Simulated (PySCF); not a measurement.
# C4H7B: core binding energies at several levels of theory

Aim: compute the core binding energies of C4H7B (`BCC#CC`) at several levels, and see how far they spread and what each costs.

Programs: PySCF 2.14.0, with density-fitted response routines of our own. Each step states its level of theory. These are calculated values for one molecule in the gas phase, unless marked as measured. Atoms are numbered from 0 throughout.

## 1. The starting structure

12 atoms, charge 0, multiplicity 1; geometry from: GFN2-xTB. The atoms were then displaced at random by about 0.01 Å, so the start is not that level's minimum.

Bonds of the start (Å): B0–C1 1.54, C1–C2 1.44, C2–C3 1.23, C3–C4 1.42, B0–H5 1.18, B0–H6 1.18, C1–H7 1.11, C1–H8 1.09, C4–H9 1.09, C4–H10 1.10, C4–H11 1.10.

## 2. Optimising the geometry at PBE0-D3(BJ)/def2-SVP

The job: settings as JSON, then the geometry in Å.

```
{"job": {"xc": "PBE0", "basis": "def2-SVP", "d3": "d3bj", "grid": 1, "shake": 0.01, "kind": "geom"}, "charge": 0, "multiplicity": 1}
B     -1.893050    -0.315010    -1.519470
C     -0.385830    -0.612390    -1.391360
C      0.250600    -0.158180    -0.182870
C      0.834490     0.224870     0.827980
C      1.440450     0.673540     2.036510
H     -2.467450    -0.609570    -2.506420
H     -2.492590     0.250180    -0.671370
H      0.171390    -0.183040    -2.255000
H     -0.240900    -1.687810    -1.456300
H      2.433210     1.068880     1.832510
H      1.533580    -0.149570     2.759430
H      0.855800     1.469840     2.517330
```

On the command line:

```bash
> OMP_NUM_THREADS=1 python probes_run.py task.json out
```

One launch serves the whole session: the jobs run in the order shown.

What it wrote:

```text
step   0  E = -181.03612138  max force = 0.043474
step   1  E = -181.03627118  max force = 0.027237
step   2  E = -181.03856338  max force = 0.013217
step   3  E = -181.03980475  max force = 0.013456
step   4  E = -181.04044794  max force = 0.001684
step   5  E = -181.04053155  max force = 0.001544
step   6  E = -181.04054225  max force = 0.000419
optimisation converged
```

Wall time 25 s (1 thread of Arm Neoverse V1, shared host); peak memory 0.43 GiB.

Step by step:

```
step  energy from step 0 (eV)  largest force component (eV/Å)
   0                   0.0000                          2.2355
   1                  -0.0041                          1.4006
   2                  -0.0665                          0.6796
   3                  -0.1002                          0.6919
   4                  -0.1177                          0.0866
   5                  -0.1200                          0.0794
   6                  -0.1203                          0.0215
```

Distances of close pairs at the start and the end, largest changes first:

```csv
bond,before (Å),after (Å),change (Å)
B0–H5,1.179,1.211,+0.031
C3–C4,1.424,1.455,+0.030
B0–H6,1.182,1.208,+0.025
B0–C1,1.542,1.565,+0.024
C1–H8,1.087,1.111,+0.024
C2–C3,1.229,1.213,-0.016
C1–C2,1.439,1.453,+0.014
C4–H9,1.088,1.102,+0.014
```

The end geometry stands in the next job.

| at the end point | value |
| --- | --- |
| point group (found at 0.08 Å tolerance) | C1 |
| rotational constants (GHz, main isotopes) | 23.591, 2.093, 1.969 |
| dipole moment (D) | 0.58 |

## 3. Core-electron binding energies: SCAN, X2C

The job: settings as JSON, then the geometry in Å.

```
{"job": {"kind": "xps"}, "charge": 0, "multiplicity": 1}
B     -1.786200    -0.348094    -1.682961
C     -0.267181    -0.603629    -1.404084
C      0.296481    -0.144921    -0.145502
C      0.747540     0.246581     0.909774
C      1.295316     0.714188     2.173543
H     -2.237748    -0.711681    -2.745721
H     -2.513956     0.183494    -0.879144
H      0.290779    -0.191472    -2.269505
H     -0.127260    -1.698400    -1.529280
H      2.307323     1.128966     2.041861
H      1.366263    -0.106875     2.904484
H      0.666392     1.501868     2.617764
```

With the program's defaults for keys left out, this is: delta-SCF UKS SCAN, pcX-2 on the ionised atom, pcseg-1 elsewhere, spin-free X2C.

What it wrote:

```text
ground state, core basis on atom 0 (B), 136 functions
  cycle   1  E = -181.27360202  |g| = 4.40e-01
  cycle   2  E = -181.26830844  |g| = 4.53e-01
  cycle   3  E = -181.33123624  |g| = 4.63e-02
  cycle   4  E = -181.33136457  |g| = 4.33e-02
  cycle   5  E = -181.33182231  |g| = 1.21e-02
  cycle   6  E = -181.33186031  |g| = 2.29e-03
  cycle   7  E = -181.33186112  |g| = 5.43e-04
  cycle   8  E = -181.33186130  |g| = 1.15e-04
  E(ground) = -181.34051725 Eh
hole in B 1s of atom 0
  cycle   1  E = -173.70790601  |g| = 1.15e+00
  cycle   2  E = -171.75605605  |g| = 1.98e+00
  cycle   3  E = -173.89845259  |g| = 5.61e-01
  cycle   4  E = -173.76839393  |g| = 6.70e-01
  cycle   5  E = -174.09631301  |g| = 1.78e-01
  cycle   6  E = -174.04868014  |g| = 3.46e-01
  cycle   7  E = -174.08835993  |g| = 2.54e-01
  cycle   8  E = -174.10630748  |g| = 2.06e-01
  cycle   9  E = -174.12509484  |g| = 1.38e-01
  cycle  10  E = -174.13148650  |g| = 1.04e-01
  cycle  11  E = -174.13566291  |g| = 7.33e-02
  cycle  12  E = -174.13802786  |g| = 4.84e-02
  cycle  13  E = -174.13954594  |g| = 1.98e-02
  cycle  14  E = -174.13981825  |g| = 5.93e-03
  cycle  15  E = -174.13983479  |g| = 3.49e-03
  cycle  16  E = -174.13984513  |g| = 6.52e-04
  cycle  17  E = -174.13984642  |g| = 5.68e-04
  cycle  18  E = -174.13984665  |g| = 4.14e-04
  E(ion) = -174.14809160 Eh   <S^2> = 1.3250   hole on atom = 1.000   binding energy = 195.716 eV
ground state, core basis on atom 1 (C), 136 functions
  cycle   1  E = -181.33999369  |g| = 5.71e-02
  cycle   2  E = -181.33997200  |g| = 1.73e-02
  cycle   3  E = -181.33993246  |g| = 2.13e-02
  cycle   4  E = -181.34002826  |g| = 8.72e-03
  cycle   5  E = -181.34004717  |g| = 4.88e-04
  E(ground) = -181.34742990 Eh
hole in C 1s of atom 1
  cycle   1  E = -170.08192349  |g| = 1.51e+00
  cycle   2  E = -169.32415043  |g| = 1.83e+00
  cycle   3  E = -170.42090063  |g| = 6.62e-01
  cycle   4  E = -170.51853494  |g| = 4.84e-01
  cycle   5  E = -170.64225628  |g| = 6.34e-02
  cycle   6  E = -170.64381750  |g| = 2.23e-02
  cycle   7  E = -170.64411840  |g| = 6.65e-03
  cycle   8  E = -170.64416119  |g| = 2.95e-03
  cycle   9  E = -170.64417597  |g| = 2.14e-03
  cycle  10  E = -170.64419024  |g| = 1.42e-03
  cycle  11  E = -170.64420108  |g| = 9.73e-04
  cycle  12  E = -170.64420721  |g| = 5.25e-04
  cycle  13  E = -170.64421018  |g| = 1.96e-04
  E(ion) = -170.65039464 Eh   <S^2> = 0.7714   hole on atom = 1.000   binding energy = 291.081 eV
ground state, core basis on atom 2 (C), 136 functions
  cycle   1  E = -181.34523535  |g| = 5.94e-02
  cycle   2  E = -181.34486224  |g| = 4.43e-02
  cycle   3  E = -181.34458709  |g| = 5.48e-02
  cycle   4  E = -181.34532675  |g| = 1.04e-02
  cycle   5  E = -181.34535660  |g| = 3.45e-04
  cycle   6  E = -181.34535644  |g| = 1.34e-04
  E(ground) = -181.35340693 Eh
hole in C 1s of atom 2
  cycle   1  E = -170.11565868  |g| = 1.51e+00
  cycle   2  E = -168.94442048  |g| = 2.05e+00
  cycle   3  E = -170.43026156  |g| = 7.39e-01
  cycle   4  E = -170.59640477  |g| = 4.19e-01
  cycle   5  E = -170.68425682  |g| = 1.14e-01
  cycle   6  E = -170.69184938  |g| = 2.72e-02
  cycle   7  E = -170.69243927  |g| = 1.25e-02
  cycle   8  E = -170.69274542  |g| = 7.78e-03
  cycle   9  E = -170.69297045  |g| = 4.16e-03
  cycle  10  E = -170.69301729  |g| = 2.37e-03
  cycle  11  E = -170.69302435  |g| = 7.56e-04
  cycle  12  E = -170.69302412  |g| = 3.20e-04
  E(ion) = -170.69976565 Eh   <S^2> = 0.8443   hole on atom = 1.000   binding energy = 289.900 eV
ground state, core basis on atom 3 (C), 136 functions
  cycle   1  E = -181.34527128  |g| = 6.46e-02
  cycle   2  E = -181.34369297  |g| = 8.47e-02
  cycle   3  E = -181.34490457  |g| = 4.93e-02
  cycle   4  E = -181.34552128  |g| = 7.40e-03
  cycle   5  E = -181.34553580  |g| = 3.76e-04
  E(ground) = -181.35353613 Eh
hole in C 1s of atom 3
  cycle   1  E = -170.11586269  |g| = 1.51e+00
  cycle   2  E = -168.93190663  |g| = 2.05e+00
  cycle   3  E = -170.45935227  |g| = 6.92e-01
  cycle   4  E = -170.60064959  |g| = 4.15e-01
  cycle   5  E = -170.68335628  |g| = 1.30e-01
  cycle   6  E = -170.69300262  |g| = 3.38e-02
  cycle   7  E = -170.69376195  |g| = 1.27e-02
  cycle   8  E = -170.69407168  |g| = 7.72e-03
  cycle   9  E = -170.69427210  |g| = 4.73e-03
  cycle  10  E = -170.69432315  |g| = 2.37e-03
  cycle  11  E = -170.69433051  |g| = 8.31e-04
  cycle  12  E = -170.69433078  |g| = 2.97e-04
  E(ion) = -170.70098238 Eh   <S^2> = 0.8393   hole on atom = 1.000   binding energy = 289.871 eV
ground state, core basis on atom 4 (C), 136 functions
  cycle   1  E = -181.34023139  |g| = 5.95e-02
  cycle   2  E = -181.33973688  |g| = 4.90e-02
  cycle   3  E = -181.33956479  |g| = 5.48e-02
  cycle   4  E = -181.34033357  |g| = 1.09e-02
  cycle   5  E = -181.34036425  |g| = 2.92e-04
  cycle   6  E = -181.34036323  |g| = 1.06e-04
  E(ground) = -181.34732470 Eh
hole in C 1s of atom 4
  cycle   1  E = -170.07847459  |g| = 1.50e+00
  cycle   2  E = -169.38457757  |g| = 1.79e+00
  cycle   3  E = -170.41073595  |g| = 6.56e-01
  cycle   4  E = -170.50650516  |g| = 4.83e-01
  cycle   5  E = -170.63040051  |g| = 5.75e-02
  cycle   6  E = -170.63165981  |g| = 2.10e-02
  cycle   7  E = -170.63192472  |g| = 6.97e-03
  cycle   8  E = -170.63197285  |g| = 3.20e-03
  cycle   9  E = -170.63198994  |g| = 2.30e-03
  cycle  10  E = -170.63200746  |g| = 1.45e-03
  cycle  11  E = -170.63201801  |g| = 1.01e-03
  cycle  12  E = -170.63202411  |g| = 6.29e-04
  cycle  13  E = -170.63202675  |g| = 2.56e-04
  E(ion) = -170.63827354 Eh   <S^2> = 0.7727   hole on atom = 1.000   binding energy = 291.408 eV
```

It took 30 s on 1 thread of Arm Neoverse V1, shared host; peak memory 0.45 GiB.

Binding energies by hole, beside the orbital energy of the ground state; the difference holds orbital relaxation and, for a density functional, its self-interaction error:

| hole | stands for | environment | ΔSCF (eV) | −ε (eV) | ⟨S²⟩ |
| --- | --- | --- | --- | --- | --- |
| B1s on B0 | B0 | boron bonded to C, 2 H | 195.72 (doubtful) | 180.5 | 1.325 |
| C1s on C1 | C1 | propargylic sp3 CH2 bonded to B | 291.08 | 274.0 | 0.771 |
| C1s on C2 | C2 | alkyne carbon | 289.90 | 273.2 | 0.844 |
| C1s on C3 | C3 | alkyne carbon | 289.87 | 273.2 | 0.839 |
| C1s on C4 | C4 | propargylic methyl carbon | 291.41 | 274.1 | 0.773 |

Doubtful: the ion did not converge, its hole moved, or its ⟨S²⟩ is well above 0.75. Rows just under that mark are hardly safer.

## 4. X-ray photoelectron lines: B3LYP, X2C

Same as in step 3 but for these lines:

```diff
@@ -1,2 +1,2 @@
-{"job": {"kind": "xps"}, "charge": 0, "multiplicity": 1}
+{"job": {"kind": "xps", "xc": "B3LYP"}, "charge": 0, "multiplicity": 1}
 B     -1.786200    -0.348094    -1.682961
```

Level: delta-SCF UKS B3LYP, pcX-2 on the ionised atom, pcseg-1 elsewhere, spin-free X2C.

What it wrote:

```text
ground state, core basis on atom 0 (B), 136 functions
  cycle   1  E = -181.42052722  |g| = 3.51e-01
  cycle   2  E = -181.42588822  |g| = 3.23e-01
  cycle   3  E = -181.45671551  |g| = 3.43e-02
  cycle   4  E = -181.45688527  |g| = 2.53e-02
  cycle   5  E = -181.45702263  |g| = 9.74e-03
  cycle   6  E = -181.45704738  |g| = 1.52e-03
  cycle   7  E = -181.45704774  |g| = 1.83e-04
  E(ground) = -181.45673025 Eh
hole in B 1s of atom 0
  cycle   1  E = -173.81982801  |g| = 1.15e+00
  cycle   2  E = -172.03794927  |g| = 1.91e+00
  cycle   3  E = -174.03468072  |g| = 5.37e-01
  cycle   4  E = -174.19483690  |g| = 2.67e-01
  cycle   5  E = -174.23079621  |g| = 1.31e-01
  cycle   6  E = -174.23917396  |g| = 5.28e-02
  cycle   7  E = -174.24051301  |g| = 4.11e-02
  cycle   8  E = -174.24132717  |g| = 2.89e-02
  cycle   9  E = -174.24194669  |g| = 1.07e-02
  cycle  10  E = -174.24202277  |g| = 1.26e-03
  cycle  11  E = -174.24202334  |g| = 1.47e-03
  cycle  12  E = -174.24202554  |g| = 2.20e-04
  E(ion) = -174.24175205 Eh   <S^2> = 1.1513   hole on atom = 1.000   binding energy = 196.330 eV
ground state, core basis on atom 1 (C), 136 functions
  cycle   1  E = -181.46265518  |g| = 4.18e-02
  cycle   2  E = -181.46260214  |g| = 1.92e-02
  cycle   3  E = -181.46251085  |g| = 2.69e-02
  cycle   4  E = -181.46268802  |g| = 5.43e-03
  cycle   5  E = -181.46269551  |g| = 2.29e-04
  E(ground) = -181.46257908 Eh
hole in C 1s of atom 1
  cycle   1  E = -170.20990556  |g| = 1.52e+00
  cycle   2  E = -169.64872953  |g| = 1.74e+00
  cycle   3  E = -170.63981808  |g| = 5.09e-01
  cycle   4  E = -170.68113226  |g| = 4.06e-01
  cycle   5  E = -170.76359852  |g| = 3.86e-02
  cycle   6  E = -170.76423463  |g| = 1.31e-02
  cycle   7  E = -170.76433721  |g| = 1.87e-03
  cycle   8  E = -170.76434054  |g| = 9.64e-04
  cycle   9  E = -170.76434150  |g| = 4.54e-04
  E(ion) = -170.76420038 Eh   <S^2> = 0.7589   hole on atom = 1.000   binding energy = 291.118 eV
ground state, core basis on atom 2 (C), 136 functions
  cycle   1  E = -181.46794981  |g| = 4.45e-02
  cycle   2  E = -181.46781142  |g| = 3.02e-02
  cycle   3  E = -181.46778181  |g| = 3.18e-02
  cycle   4  E = -181.46801926  |g| = 6.24e-03
  cycle   5  E = -181.46802997  |g| = 2.75e-04
  E(ground) = -181.46791172 Eh
hole in C 1s of atom 2
  cycle   1  E = -170.24105291  |g| = 1.52e+00
  cycle   2  E = -169.27648650  |g| = 1.99e+00
  cycle   3  E = -170.62786096  |g| = 6.29e-01
  cycle   4  E = -170.75123375  |g| = 3.28e-01
  cycle   5  E = -170.80478531  |g| = 6.19e-02
  cycle   6  E = -170.80692299  |g| = 1.45e-02
  cycle   7  E = -170.80706875  |g| = 4.94e-03
  cycle   8  E = -170.80712310  |g| = 2.53e-03
  cycle   9  E = -170.80714968  |g| = 1.04e-03
  cycle  10  E = -170.80715184  |g| = 3.42e-04
  E(ion) = -170.80701434 Eh   <S^2> = 0.7808   hole on atom = 1.000   binding energy = 290.098 eV
ground state, core basis on atom 3 (C), 136 functions
  cycle   1  E = -181.46794989  |g| = 4.67e-02
  cycle   2  E = -181.46741031  |g| = 5.21e-02
  cycle   3  E = -181.46784181  |g| = 3.08e-02
  cycle   4  E = -181.46807345  |g| = 3.29e-03
  cycle   5  E = -181.46807675  |g| = 1.80e-04
  E(ground) = -181.46794219 Eh
hole in C 1s of atom 3
  cycle   1  E = -170.24103346  |g| = 1.52e+00
  cycle   2  E = -169.28383593  |g| = 1.98e+00
  cycle   3  E = -170.64342008  |g| = 6.00e-01
  cycle   4  E = -170.75359751  |g| = 3.26e-01
  cycle   5  E = -170.80567063  |g| = 6.78e-02
  cycle   6  E = -170.80823815  |g| = 1.67e-02
  cycle   7  E = -170.80841711  |g| = 5.06e-03
  cycle   8  E = -170.80846833  |g| = 2.65e-03
  cycle   9  E = -170.80849373  |g| = 1.38e-03
  cycle  10  E = -170.80849799  |g| = 4.11e-04
  E(ion) = -170.80832438 Eh   <S^2> = 0.7799   hole on atom = 1.000   binding energy = 290.063 eV
ground state, core basis on atom 4 (C), 136 functions
  cycle   1  E = -181.46290737  |g| = 4.24e-02
  cycle   2  E = -181.46289619  |g| = 1.51e-02
  cycle   3  E = -181.46289886  |g| = 1.46e-02
  cycle   4  E = -181.46294041  |g| = 5.87e-03
  cycle   5  E = -181.46294907  |g| = 2.05e-04
  E(ground) = -181.46272997 Eh
hole in C 1s of atom 4
  cycle   1  E = -170.20500200  |g| = 1.51e+00
  cycle   2  E = -169.72316701  |g| = 1.68e+00
  cycle   3  E = -170.63374130  |g| = 4.93e-01
  cycle   4  E = -170.67003648  |g| = 3.99e-01
  cycle   5  E = -170.75025667  |g| = 3.51e-02
  cycle   6  E = -170.75078172  |g| = 1.30e-02
  cycle   7  E = -170.75088484  |g| = 1.87e-03
  cycle   8  E = -170.75088794  |g| = 1.15e-03
  cycle   9  E = -170.75088913  |g| = 4.64e-04
  E(ion) = -170.75067183 Eh   <S^2> = 0.7593   hole on atom = 1.000   binding energy = 291.490 eV
```

Run time: 29 s. Hardware: 1 thread of Arm Neoverse V1, shared host; peak memory 0.51 GiB.

Binding energies by hole, beside the orbital energy of the ground state; the difference holds orbital relaxation and, for a density functional, its self-interaction error:

| hole | stands for | environment | ΔSCF (eV) | −ε (eV) | ⟨S²⟩ |
| --- | --- | --- | --- | --- | --- |
| B1s on B0 | B0 | boron bonded to C, 2 H | 196.33 (doubtful) | 184.1 | 1.151 |
| C1s on C1 | C1 | propargylic sp3 CH2 bonded to B | 291.12 | 277.3 | 0.759 |
| C1s on C2 | C2 | alkyne carbon | 290.10 | 276.6 | 0.781 |
| C1s on C3 | C3 | alkyne carbon | 290.06 | 276.6 | 0.780 |
| C1s on C4 | C4 | propargylic methyl carbon | 291.49 | 277.4 | 0.759 |

Doubtful: the ion did not converge, its hole moved, or its ⟨S²⟩ is well above 0.75.

## 5. Core-electron binding energies: PBE0, X2C

Same as in step 4 but for these lines:

```diff
@@ -1,2 +1,2 @@
-{"job": {"kind": "xps", "xc": "B3LYP"}, "charge": 0, "multiplicity": 1}
+{"job": {"kind": "xps", "xc": "PBE0"}, "charge": 0, "multiplicity": 1}
 B     -1.786200    -0.348094    -1.682961
```

Method: delta-SCF UKS PBE0, pcX-2 on the ionised atom, pcseg-1 elsewhere, spin-free X2C.

What it wrote:

```text
ground state, core basis on atom 0 (B), 136 functions
  cycle   1  E = -181.17693453  |g| = 3.11e-01
  cycle   2  E = -181.18622586  |g| = 2.54e-01
  cycle   3  E = -181.20531864  |g| = 3.04e-02
  cycle   4  E = -181.20548445  |g| = 2.01e-02
  cycle   5  E = -181.20556966  |g| = 8.44e-03
  cycle   6  E = -181.20558745  |g| = 1.11e-03
  cycle   7  E = -181.20558699  |g| = 1.31e-04
  E(ground) = -181.20530843 Eh
hole in B 1s of atom 0
  cycle   1  E = -173.59316652  |g| = 1.15e+00
  cycle   2  E = -171.95536181  |g| = 1.82e+00
  cycle   3  E = -173.80451922  |g| = 5.38e-01
  cycle   4  E = -173.99094684  |g| = 1.85e-01
  cycle   5  E = -173.99997008  |g| = 1.54e-01
  cycle   6  E = -174.01102176  |g| = 6.09e-02
  cycle   7  E = -174.01290649  |g| = 4.76e-02
  cycle   8  E = -174.01435902  |g| = 3.08e-02
  cycle   9  E = -174.01518417  |g| = 6.06e-03
  cycle  10  E = -174.01521167  |g| = 3.53e-03
  cycle  11  E = -174.01521995  |g| = 1.88e-03
  cycle  12  E = -174.01522285  |g| = 3.57e-04
  E(ion) = -174.01498049 Eh   <S^2> = 1.2135   hole on atom = 1.000   binding energy = 195.659 eV
ground state, core basis on atom 1 (C), 136 functions
  cycle   1  E = -181.21229110  |g| = 5.77e-02
  cycle   2  E = -181.21225395  |g| = 1.66e-02
  cycle   3  E = -181.21211415  |g| = 2.88e-02
  cycle   4  E = -181.21232049  |g| = 3.59e-03
  cycle   5  E = -181.21232392  |g| = 1.35e-04
  E(ground) = -181.21222794 Eh
hole in C 1s of atom 1
  cycle   1  E = -169.97921464  |g| = 1.52e+00
  cycle   2  E = -169.55737055  |g| = 1.62e+00
  cycle   3  E = -170.42496859  |g| = 4.74e-01
  cycle   4  E = -170.46890186  |g| = 3.57e-01
  cycle   5  E = -170.53225664  |g| = 3.21e-02
  cycle   6  E = -170.53270324  |g| = 1.04e-02
  cycle   7  E = -170.53277148  |g| = 1.91e-03
  cycle   8  E = -170.53277514  |g| = 1.00e-03
  cycle   9  E = -170.53277727  |g| = 4.87e-04
  E(ion) = -170.53265014 Eh   <S^2> = 0.7618   hole on atom = 1.000   binding energy = 290.606 eV
ground state, core basis on atom 2 (C), 136 functions
  cycle   1  E = -181.21754975  |g| = 6.01e-02
  cycle   2  E = -181.21749774  |g| = 2.32e-02
  cycle   3  E = -181.21740397  |g| = 3.03e-02
  cycle   4  E = -181.21761367  |g| = 6.76e-03
  cycle   5  E = -181.21762590  |g| = 1.98e-04
  E(ground) = -181.21752365 Eh
hole in C 1s of atom 2
  cycle   1  E = -170.00945113  |g| = 1.52e+00
  cycle   2  E = -169.21332119  |g| = 1.87e+00
  cycle   3  E = -170.41546120  |g| = 5.98e-01
  cycle   4  E = -170.53456776  |g| = 2.82e-01
  cycle   5  E = -170.57398594  |g| = 5.27e-02
  cycle   6  E = -170.57558572  |g| = 1.30e-02
  cycle   7  E = -170.57574633  |g| = 5.87e-03
  cycle   8  E = -170.57584782  |g| = 3.31e-03
  cycle   9  E = -170.57590296  |g| = 1.06e-03
  cycle  10  E = -170.57590487  |g| = 3.64e-04
  E(ion) = -170.57578708 Eh   <S^2> = 0.7968   hole on atom = 1.000   binding energy = 289.576 eV
ground state, core basis on atom 3 (C), 136 functions
  cycle   1  E = -181.21759421  |g| = 6.27e-02
  cycle   2  E = -181.21703488  |g| = 5.37e-02
  cycle   3  E = -181.21726900  |g| = 4.37e-02
  cycle   4  E = -181.21774183  |g| = 1.31e-03
  cycle   5  E = -181.21774243  |g| = 1.38e-04
  E(ground) = -181.21763014 Eh
hole in C 1s of atom 3
  cycle   1  E = -170.00960981  |g| = 1.52e+00
  cycle   2  E = -169.22628010  |g| = 1.86e+00
  cycle   3  E = -170.44119949  |g| = 5.67e-01
  cycle   4  E = -170.54356737  |g| = 2.55e-01
  cycle   5  E = -170.57480685  |g| = 6.62e-02
  cycle   6  E = -170.57707611  |g| = 1.60e-02
  cycle   7  E = -170.57727045  |g| = 6.55e-03
  cycle   8  E = -170.57736752  |g| = 3.72e-03
  cycle   9  E = -170.57741960  |g| = 1.73e-03
  cycle  10  E = -170.57742811  |g| = 5.53e-04
  cycle  11  E = -170.57742845  |g| = 1.49e-04
  E(ion) = -170.57727861 Eh   <S^2> = 0.7954   hole on atom = 1.000   binding energy = 289.539 eV
ground state, core basis on atom 4 (C), 136 functions
  cycle   1  E = -181.21226495  |g| = 5.81e-02
  cycle   2  E = -181.21223289  |g| = 1.71e-02
  cycle   3  E = -181.21214789  |g| = 2.51e-02
  cycle   4  E = -181.21229444  |g| = 5.33e-03
  cycle   5  E = -181.21230218  |g| = 1.12e-04
  E(ground) = -181.21208726 Eh
hole in C 1s of atom 4
  cycle   1  E = -169.97621046  |g| = 1.51e+00
  cycle   2  E = -169.63030018  |g| = 1.55e+00
  cycle   3  E = -170.42027159  |g| = 4.58e-01
  cycle   4  E = -170.45916822  |g| = 3.51e-01
  cycle   5  E = -170.52058326  |g| = 2.92e-02
  cycle   6  E = -170.52095624  |g| = 1.04e-02
  cycle   7  E = -170.52102440  |g| = 1.96e-03
  cycle   8  E = -170.52103012  |g| = 1.16e-03
  cycle   9  E = -170.52103172  |g| = 5.05e-04
  cycle  10  E = -170.52103228  |g| = 1.79e-04
  E(ion) = -170.52081822 Eh   <S^2> = 0.7624   hole on atom = 1.000   binding energy = 290.924 eV
```

It took 28 s on 1 thread of Arm Neoverse V1, shared host; peak memory 0.51 GiB.

Binding energies by hole, beside the orbital energy of the ground state; the difference holds orbital relaxation and, for a density functional, its self-interaction error:

| hole | stands for | environment | ΔSCF (eV) | −ε (eV) | ⟨S²⟩ |
| --- | --- | --- | --- | --- | --- |
| B1s on B0 | B0 | boron bonded to C, 2 H | 195.66 (doubtful) | 185.1 | 1.214 |
| C1s on C1 | C1 | propargylic sp3 CH2 bonded to B | 290.61 | 278.7 | 0.762 |
| C1s on C2 | C2 | alkyne carbon | 289.58 | 278.0 | 0.797 |
| C1s on C3 | C3 | alkyne carbon | 289.54 | 278.0 | 0.795 |
| C1s on C4 | C4 | propargylic methyl carbon | 290.92 | 278.8 | 0.762 |

Doubtful: the ion did not converge, its hole moved, or its ⟨S²⟩ is well above 0.75.

(Part 1 of 3 ends here.)
